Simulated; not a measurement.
# IrO: magnetic order and moments, part 2 of 2

This session on IrO sets out to relax the cell, then find which magnetic order is lowest.

DFT PBEsol, scalar-relativistic, plane waves, PAW for the base; runs at other levels say so in their headings and inputs. The steps go on from the part before. Steps at another level of theory say so in their titles or inputs.

## 4. Full relaxation

input.yaml reads:

```yaml
crystal:
  lattice:
    - [3.126648227, 0.0, 0.0]
    - [-1.5633241135, 2.7077567933, 0.0]
    - [0.0, 0.0, 5.3915808254]
  atoms:
    - { symbol: Ir, position: [0.0, 0.0, 0.0] }
    - { symbol: Ir, position: [0.0, 0.0, 0.5] }
    - { symbol: O, position: [0.3333333333, 0.6666666667, 0.25] }
    - { symbol: O, position: [0.6666666667, 0.3333333333, 0.75] }
basis:
  ecutwfc: 420
kpoints:
  mp_grid: { grid: [18, 18, 8] }
hamiltonian:
  xc: pbesol
scf:
  occupations: { method: gaussian, width: 0.1 }
output:
  forces: true
  stress: true
  eigenvalues: true
relax:
  adjacent_minimum: "off"
  f_tol: 0.01
  max_steps: 80
  cell: { stress_tol: 0.05 }
```

The run is started by

```bash
dft run input.yaml --threads 1 --pin off --max-ram 2560MiB --backend cpu --events-out ev --progress --plain --runs-dir out
```

Log, cut to the lines that bear on the results:

```text
Warning: RAYON_NUM_THREADS=1 ignored (pool sized by the plan → 1); use --threads N
[...]
Pseudopotentials: kind: paw
Pseudopotential: Ir, paw, valence charge 17, recommended cutoff 420 eV (normal), Ir.paw
Pseudopotential: O, paw, valence charge 6, recommended cutoff 420 eV (normal), O.paw
Functional definition: PBEsol
[...]
Crystal: 4 atoms, lattice volume = 45.646 Å³
[...]
  cell:  # Å, volume = 45.7552 Å³
    - [3.1478475730102313, 0.0, 0.0]
    - [-1.5739237865051157, 2.7261159654680505, 0.0]
    - [0.0, 0.0, 5.33190581646217]
  atoms:
    - { symbol: Ir, position: [-1.1015751882659941e-33, -7.042511415552549e-35, 9.302359968119985e-38] }
    - { symbol: Ir, position: [-1.1030752412888623e-33, -6.989620995175768e-35, 0.5] }
    - { symbol: O, position: [0.33333333333333337, 0.6666666666666667, 0.25] }
    - { symbol: O, position: [0.6666666666666667, 0.33333333333333337, 0.7500000000000001] }
```

Run time: 69 s. Hardware: 1 thread of Arm Neoverse V1, shared host; peak memory 0.46 GiB.

Step by step:

| step | energy from step 1 (eV/cell) | largest force component (eV/Å) | pressure (GPa) | volume (Å³) |
| --- | --- | --- | --- | --- |
| 1 | 0.0000 | 0.0000 | -0.44 | 45.65 |
| 2 | -0.0037 | 0.0000 | 0.34 | 45.65 |
| 3 | -0.0036 | 0.0000 | 0.00 | 45.74 |
| 4 | -0.0042 | 0.0000 | 0.02 | 45.74 |
| 5 | -0.0041 | 0.0000 | 0.01 | 45.76 |
| 6 | -0.0042 | 0.0000 | 0.01 | 45.76 |

Step 1 is the start. Steps 4, 6 each repeat the geometry before them on a plane-wave basis chosen anew, so the energy can jump there without any move.

|  | before | after | change |
| --- | --- | --- | --- |
| a (Å) | 3.127 | 3.148 | +0.7 % |
| b (Å) | 3.127 | 3.148 | +0.7 % |
| c (Å) | 5.392 | 5.332 | -1.1 % |
| volume (Å³/atom) | 11.41 | 11.44 | +0.2 % |
| shortest distance (Å) | 2.253 | 2.254 | 0.0 % |
| space group (0.01 Å) | P6_3/mmc | P6_3/mmc | same |

The run keeps the 24 symmetry operations of the start, so it could not have lowered the symmetry.

## 5. Magnetic start: large parallel starting moments

input.yaml reads:

```yaml
crystal:
  lattice:
    - [3.147847573, 0.0, 0.0]
    - [-1.5739237865, 2.7261159655, 0.0]
    - [0.0, 0.0, 5.3319058165]
  atoms:
    - { symbol: Ir, position: [0.0, 0.0, 0.0], spin: 2.5 }
    - { symbol: Ir, position: [0.0, 0.0, 0.5], spin: 2.5 }
    - { symbol: O, position: [0.3333333333, 0.6666666667, 0.25] }
    - { symbol: O, position: [0.6666666667, 0.3333333333, 0.75] }
basis:
  ecutwfc: 420
kpoints:
  mp_grid: { grid: [18, 18, 8] }
hamiltonian:
  xc: pbesol
scf:
  occupations: { method: gaussian, width: 0.1 }
  lower_state_search: "off"
output:
  forces: true
  stress: true
  eigenvalues: true
  populations: true
magnetization:
  spin_polarized: true
```

The run is started by

```bash
dft run input.yaml --threads 1 --pin off --max-ram 2560MiB --backend cpu --events-out ev --progress --plain --runs-dir out
```

Log, cut to the lines that bear on the results:

```text
Warning: RAYON_NUM_THREADS=1 ignored (pool sized by the plan → 1); use --threads N
[...]
[... 4 set-up lines as earlier in the session ...]
[...]
Crystal: 4 atoms, lattice volume = 45.755 Å³
Basis set: ecut = 420 eV, 893 PW (Γ), exchange–correlation on 48×48×72 points (8 copies of the dense FFT grid, shifted against one another)
[...]
WARN: the starting moments were not kept: the SCF closed with an absolute magnetisation of 7.4e-6 μB, where they sum to 5 μB in size (2 sites). That is at most 0.1 of that sum. Measured as dr2_m measures the in/out step, that magnetisation stands 1.2e-11 eV from none, at or under the [...]
  atom   2  Ir    -0.00000000    -0.00000000     0.00000000
  atom   3  O      0.00000000     0.00000000     0.00000000
  atom   4  O      0.00000000    -0.00000000     0.00000000
[...]
--- Stress (GPa, compression-positive) ---
        0.007849       0.000000       0.000000
        0.000000       0.007849       0.000000
        0.000000       0.000000       0.006346
  P = ⅓ Tr σ = 0.0073 GPa (0.073 kbar)
--- Band table (eV; the first three rows and the last of 370) ---
[...]
--- Löwdin populations: 4 sites ---
  site symbol       q [e]    m [muB]
     0     Ir     16.2568     0.0000
     1     Ir     16.2568     0.0000
     2      O      6.6375    -0.0000
     3      O      6.6375    -0.0000
  spilling = 0.004594 (of n_electrons = 46.000000)
```

Run time: 41 s. Hardware: 1 thread of Arm Neoverse V1, shared host; peak memory 0.56 GiB.

Result: -6177.8345 eV/atom at zero smearing, pressure 0.01 GPa and no gap on the mesh. The moments have vanished. The log warns that the starting moments were lost.

## 6. Start: antiferromagnetic in the cell, signs +-

Changes to input.yaml since step 5:

```diff
@@ -6,4 +6,4 @@
   atoms:
-    - { symbol: Ir, position: [0.0, 0.0, 0.0], spin: 2.5 }
-    - { symbol: Ir, position: [0.0, 0.0, 0.5], spin: 2.5 }
+    - { symbol: Ir, position: [0.0, 0.0, 0.0], spin: 1.0 }
+    - { symbol: Ir, position: [0.0, 0.0, 0.5], spin: -1.0 }
     - { symbol: O, position: [0.3333333333, 0.6666666667, 0.25] }
```

The run is started by

```bash
dft run input.yaml --threads 1 --pin off --max-ram 2560MiB --backend cpu --events-out ev --progress --plain --runs-dir out
```

Log, cut to the lines that bear on the results:

```text
Warning: RAYON_NUM_THREADS=1 ignored (pool sized by the plan → 1); use --threads N
[...]
[... 4 set-up lines as earlier in the session ...]
[...]
Crystal: 4 atoms, lattice volume = 45.755 Å³
Basis set: ecut = 420 eV, 893 PW (Γ), exchange–correlation on 48×48×72 points (8 copies of the dense FFT grid, shifted against one another)
[...]
WARN: the starting moments were not kept: the SCF closed with an absolute magnetisation of 8.8e-6 μB, where they sum to 2 μB in size (2 sites). That is at most 0.1 of that sum. Measured as dr2_m measures the in/out step, that magnetisation stands 1.5e-11 eV from none, at or under the [...]
  atom   2  Ir     0.00000000    -0.00000000     0.00000000
  atom   3  O     -0.00000000     0.00000000    -0.00001489
  atom   4  O     -0.00000000    -0.00000000     0.00001489
[...]
--- Stress (GPa, compression-positive) ---
        0.007834       0.000000      -0.000000
        0.000000       0.007834       0.000000
       -0.000000       0.000000       0.006350
  P = ⅓ Tr σ = 0.0073 GPa (0.073 kbar)
--- Band table (eV; the first three rows and the last of 532) ---
[...]
--- Löwdin populations: 4 sites ---
  site symbol       q [e]    m [muB]
     0     Ir     16.2568     0.0000
     1     Ir     16.2568    -0.0000
     2      O      6.6375     0.0000
     3      O      6.6375     0.0000
  spilling = 0.004594 (of n_electrons = 46.000000)
```

Wall time 63 s (1 thread of Arm Neoverse V1, shared host); peak memory 0.67 GiB.

This run gives -6177.8345 eV/atom at zero smearing, pressure 0.01 GPa and no gap on the mesh. The moments have vanished. The log warns that the starting moments were lost.

## 7. The magnetic starts in order of energy

All runs keep the base geometry. Signs run over the atoms with starting moments. Energies are extrapolated to zero smearing. Site moments are spin moments in atom-centred spheres that scale with the neighbour distance.

```csv
start,ends,energy above the lowest (meV/atom),site moments (μB),gap on the mesh (eV),pressure (GPa),CPU time
no spin,non-magnetic (imposed),0.00,none,metal,0.0,69 s
large parallel starting moments,non-magnetic,0.00,none over 0.05,metal,0.0,41 s
"antiferromagnetic in the cell, signs +-",non-magnetic,0.00,none over 0.05,metal,0.0,64 s
```

## 8. Start: large parallel starting moments, with U = 1 eV

input.yaml reads:

```yaml
crystal:
  lattice:
    - [3.147847573, 0.0, 0.0]
    - [-1.5739237865, 2.7261159655, 0.0]
    - [0.0, 0.0, 5.3319058165]
  atoms:
    - { symbol: Ir, position: [0.0, 0.0, 0.0], spin: 2.5 }
    - { symbol: Ir, position: [0.0, 0.0, 0.5], spin: 2.5 }
    - { symbol: O, position: [0.3333333333, 0.6666666667, 0.25] }
    - { symbol: O, position: [0.6666666667, 0.3333333333, 0.75] }
basis:
  ecutwfc: 420
kpoints:
  mp_grid: { grid: [18, 18, 8] }
hamiltonian:
  xc: pbesol
  hubbard: { sites: [{ species: Ir, l: d, u_eff: 1.0 }] }
scf:
  occupations: { method: gaussian, width: 0.05 }
output:
  forces: true
  stress: true
  eigenvalues: true
  populations: true
magnetization:
  spin_polarized: true
```

The run is started by

```bash
dft run input.yaml --threads 1 --pin off --max-ram 2560MiB --backend cpu --events-out ev --progress --plain --runs-dir out
```

Log, cut to the lines that bear on the results:

```text
Warning: RAYON_NUM_THREADS=1 ignored (pool sized by the plan → 1); use --threads N
Ir: projections on atomic orbitals take those of the free atom [Kr 4d10 4f14] 5s2 5p6 5d7 6s2, of charge +0.00 (hamiltonian.pseudopotentials.projection_atoms); the dataset's partial waves leave at most 8.4e-5 of an orbital's norm unspanned inside its sphere
O: projections on atomic orbitals take those of the free atom [He] 2s2 2p4, of charge +0.00 (hamiltonian.pseudopotentials.projection_atoms); the dataset's partial waves leave at most 1.9e-8 of an orbital's norm unspanned inside its sphere
[...]
[... 1 set-up line as earlier in the session ...]
[...]
WARN: the starting moments were not kept: the SCF closed with an absolute magnetisation of 2.5e-5 μB, where they sum to 5 μB in size (2 sites). That is at most 0.1 of that sum. Measured as dr2_m measures the in/out step, that magnetisation stands 1.2e-10 eV from none, at or under the [...]
  atom   3  O      0.00000000     0.00000000     0.00000000
  atom   4  O      0.00000000    -0.00000000     0.00000000
[...]
--- Stress (GPa, compression-positive) ---
       -0.132655       0.000000       0.000000
       -0.000000      -0.132655       0.000000
        0.000000       0.000000      -0.734337
  P = ⅓ Tr σ = -0.3332 GPa (-3.332 kbar)
--- Band table (eV; the first three rows and the last of 370) ---
[...]
Occupation matrices written to <dir>
--- Löwdin populations: 4 sites ---
  site symbol       q [e]    m [muB]
     0     Ir     16.2693    -0.0000
     1     Ir     16.2693    -0.0000
     2      O      6.6282    -0.0000
     3      O      6.6282    -0.0000
  spilling = 0.004459 (of n_electrons = 46.000000)
```

Wall time 3.3 min (1 thread of Arm Neoverse V1, shared host); peak memory 1.6 GiB.

Read-out: -6177.4603 eV/atom at zero smearing, pressure -0.33 GPa and no gap on the mesh. The moments have vanished. The log warns that the count of filled bands differs between k-points; that the starting moments were lost.

## 9. Start: no spin polarisation, with U = 4 eV

input.yaml reads:

```yaml
crystal:
  lattice:
    - [3.147847573, 0.0, 0.0]
    - [-1.5739237865, 2.7261159655, 0.0]
    - [0.0, 0.0, 5.3319058165]
  atoms:
    - { symbol: Ir, position: [0.0, 0.0, 0.0] }
    - { symbol: Ir, position: [0.0, 0.0, 0.5] }
    - { symbol: O, position: [0.3333333333, 0.6666666667, 0.25] }
    - { symbol: O, position: [0.6666666667, 0.3333333333, 0.75] }
basis:
  ecutwfc: 420
kpoints:
  mp_grid: { grid: [18, 18, 8] }
hamiltonian:
  xc: pbesol
  hubbard: { sites: [{ species: Ir, l: d, u_eff: 4.0 }] }
scf:
  occupations: { method: gaussian, width: 0.05 }
output:
  forces: true
  stress: true
  eigenvalues: true
```

The run is started by

```bash
dft run input.yaml --threads 1 --pin off --max-ram 2560MiB --backend cpu --events-out ev --progress --plain --runs-dir out
```

Log, cut to the lines that bear on the results:

```text
Warning: RAYON_NUM_THREADS=1 ignored (pool sized by the plan → 1); use --threads N
Ir: projections on atomic orbitals take those of the free atom [Kr 4d10 4f14] 5s2 5p6 5d7 6s2, of charge +0.00 (hamiltonian.pseudopotentials.projection_atoms); the dataset's partial waves leave at most 8.4e-5 of an orbital's norm unspanned inside its sphere
[...]
  atom   1  Ir    -0.00000000     0.00000000     0.00000000
  atom   2  Ir    -0.00000000     0.00000000     0.00000000
  atom   3  O      0.00000000     0.00000000     0.00000000
  atom   4  O      0.00000000    -0.00000000     0.00000000
[...]
--- Stress (GPa, compression-positive) ---
       -1.749133      -0.000000       0.000000
        0.000000      -1.749133       0.000000
        0.000000       0.000000      13.030068
  P = ⅓ Tr σ = 3.1773 GPa (31.773 kbar)
--- Band table (eV; the first three rows and the last of 185) ---
[...]
Occupation matrices written to <dir>
```

It took 21 s on 1 thread of Arm Neoverse V1, shared host; peak memory 0.58 GiB.

Read-out: -6176.4618 eV/atom at zero smearing, pressure 3.18 GPa and no gap on the mesh. The log warns that the count of filled bands differs between k-points.

These runs hit the time limit and are left out: large parallel starting moments.

## 10. Outcome

This closing draws on all 2 parts. Changes of volume or cell count from the first structure of part 1.

| quantity | value |
| --- | --- |
| relaxed cell | a = 3.148 Å, b = 3.148 Å, c = 5.332 Å, α = 90.00°, β = 90.00°, γ = 120.00° |
| space group (0.01 Å) | P6_3/mmc (No. 194) |
| volume | 11.44 Å³/atom |
| formation energy (elements from runs with the same settings, not shown) | +0.83 eV/atom |
| magnetic state | non-magnetic from all starts in the table |
| large parallel starting moments with U = 1 eV | pressure -0.3 GPa, no gap on the mesh, moments lost |
| no spin polarisation with U = 4 eV | pressure 3.2 GPa, no gap on the mesh |

What this shows: The volume changed by +37 %, so the start was far from this level's equilibrium or the structure changed its character. No start in the table keeps a moment. The runs treat Ir without spin-orbit coupling. 
